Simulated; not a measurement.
# LaAs: how the settings move a single-point run

Aim: see which settings change the result for LaAs, by how much, and at what cost.

Program: an electronic-structure code. Level of theory: reference: DFT, HSE06, plane waves, PAW. These are calculated values, not measurements.

3 further runs of the same task are left out: 2 for a known fault of the program, 1 that didn't finish.

### Step 1. The structure to begin with

It takes space group Fm-3m (No. 225, cubic). Conventional cell: a = 6.204 Å, b = 6.204 Å, c = 6.204 Å, α = 90.00°, β = 90.00°, γ = 90.00°. La (site symmetry m-3m) is surrounded by 6 As at 3.10 Å. Around As (site symmetry m-3m) lie 6 La at 3.10 Å.

Coordinates:

```cif
data_structure
_symmetry_space_group_name_H-M 'Fm-3m'
_symmetry_Int_Tables_number 225
_cell_length_a 6.2041
_cell_length_b 6.2041
_cell_length_c 6.2041
_cell_angle_alpha 90.000
_cell_angle_beta 90.000
_cell_angle_gamma 90.000
_cell_volume 238.80
loop_
_atom_site_label
_atom_site_type_symbol
_atom_site_symmetry_multiplicity
_atom_site_Wyckoff_symbol
_atom_site_fract_x
_atom_site_fract_y
_atom_site_fract_z
_atom_site_occupancy
La1 La 4 b 0.50000 0.00000 0.00000 1
As1 As 4 a 0.00000 0.00000 0.00000 1
```

### Step 2. The reference run

Contents of input.yaml:

```yaml
crystal:
  lattice:
    - [0.0, 3.1020285088, 3.1020285088]
    - [3.1020285088, 0.0, 3.1020285088]
    - [3.1020285088, 3.1020285088, 0.0]
  atoms:
    - { symbol: La, position: [0.5, 0.5, 0.5] }
    - { symbol: As, position: [0.0, 0.0, 0.0] }
kpoints:
  mp_grid: { grid: [4, 4, 4] }
hamiltonian:
  xc: hse06
scf:
  occupations: { method: fermi_dirac, width: 0.02 }
  n_extra_bands: 4
output:
  forces: true
  stress: true
  eigenvalues: true
```

Run with:

```bash
$ dft run input.yaml --threads 4 --pin off --max-ram 3686MiB --backend cpu --events-out ev --progress --plain --runs-dir out
```

### Step 3. Changing settings: exchange pbe, correlation pbe, coeff 0.35, omega 0.1

Edit input.yaml of step 2 so:

```diff
@@ -11,3 +11,3 @@
 hamiltonian:
-  xc: hse06
+  xc: { exchange: pbe, correlation: pbe, exx: { coeff: 0.35, omega: 0.1 } }
 scf:
```

### Step 4. Variant: exchange pbe, correlation pbe, coeff 0.4, omega 0.2078

Edit input.yaml of step 2 so:

```diff
@@ -11,3 +11,6 @@
 hamiltonian:
-  xc: hse06
+  xc:
+    exchange: pbe
+    correlation: pbe
+    exx: { coeff: 0.4, omega: 0.2078 }
 scf:
```

### Step 5. Variant: exchange pbe, correlation pbe, coeff 0.4, omega 0.1

Edit input.yaml of step 2 so:

```diff
@@ -11,3 +11,3 @@
 hamiltonian:
-  xc: hse06
+  xc: { exchange: pbe, correlation: pbe, exx: { coeff: 0.4, omega: 0.1 } }
 scf:
```

### Step 6. Changing settings: exchange pbe, correlation pbe, coeff 0.1, omega 0.3

Edit input.yaml of step 2 so:

```diff
@@ -11,3 +11,3 @@
 hamiltonian:
-  xc: hse06
+  xc: { exchange: pbe, correlation: pbe, exx: { coeff: 0.1, omega: 0.3 } }
 scf:
```

### Step 7. Changing settings: occupations.method cold, occupations.width 0.2

Edit input.yaml of step 2 so:

```diff
@@ -13,3 +13,3 @@
 scf:
-  occupations: { method: fermi_dirac, width: 0.02 }
+  occupations: { method: cold, width: 0.2 }
   n_extra_bands: 4
```

### Step 8. Changing settings: occupations.method gaussian, occupations.width 0.5

Edit input.yaml of step 2 so:

```diff
@@ -13,3 +13,3 @@
 scf:
-  occupations: { method: fermi_dirac, width: 0.02 }
+  occupations: { method: gaussian, width: 0.5 }
   n_extra_bands: 4
```

What does the calculation give? Wanted: for each run, ending; energy change; pressure; gap; force.

**Answer**, as computed:

```tsv
run	ending	energy change	pressure (GPa)	gap (eV)	force (eV/Å)	cycles	time
reference	converged	0	-0.5	0.02	0.00	21	49 s
1: exchange pbe, correlation pbe, coeff 0.35, omega 0.1	converged	not comparable	-0.5	0.55	0.00	22	62 s
2: exchange pbe, correlation pbe, coeff 0.4, omega 0.2078	converged	not comparable	-0.4	0.29	0.00	23	66 s
3: exchange pbe, correlation pbe, coeff 0.4, omega 0.1	converged	not comparable	-0.5	0.69	0.00	22	67 s
4: exchange pbe, correlation pbe, coeff 0.1, omega 0.3	converged	not comparable	-0.5	0.00	0.00	14	49 s
5: occupations.method cold, occupations.width 0.2	converged	-1.5 meV/atom (σ→0)	-0.5	0.01	0.00	22	42 s
6: occupations.method gaussian, occupations.width 0.5	converged	-3.1 meV/atom (σ→0)	-0.6	0.01	0.00	-	33 s
```

Residual by cycle in the longest SCF loop of each run; runs are numbered as in the table. The quantity is the density residual dr2, in eV.

```tsv
cycle	reference	run 1	run 2	run 3	run 4	run 5	run 6
1	0.0845	0.119	0.139	0.134	0.0163	0.00145	3.9e-4
2	0.0269	0.0323	0.0254	0.0335	0.00258	3.8e-4	1.6e-4
3	0.00199	0.0132	0.00755	0.0462	1.4e-4	4.9e-6	1.3e-5
4	0.00296	0.0168	0.00242	0.0422	2.8e-5	1.7e-6	2.3e-6
5	1.2e-4	0.0317	0.00498	0.0168	6.6e-6	3.4e-7	1.8e-7
6	3.5e-4	0.00485	0.00504	0.00355	1.4e-5	4.2e-8	2.2e-8
7	0.00105	4.2e-4	0.00206	3.1e-4	5.4e-8	3.6e-9	2.1e-9
8	4.8e-4	4.3e-5	9.5e-4	4.2e-5	-	1.3e-9	1.3e-10
9	4.5e-6	-	8.0e-5	-	-	1.3e-10	-
10	-	-	2.2e-5	-	-	-	-
```

What this shows: Of the converged runs whose energies compare with the reference's, «occupations.method gaussian, occupations.width 0.5» moves the energy most (-3.1 meV/atom) and «occupations.method cold, occupations.width 0.2» least (-1.5 meV/atom). Of the variants the dearest is «exchange pbe, correlation pbe, coeff 0.4, omega 0.1» (67 s), the cheapest «occupations.method gaussian, occupations.width 0.5» (33 s), on a shared host.

Run times: 7 timed runs behind this (inputs of 2 atoms) needed 33 to 67 s of wall time each (median 49 s), on 4 threads (processor not recorded). Of these: HSE06 single point, 49 s. The program was a development build.
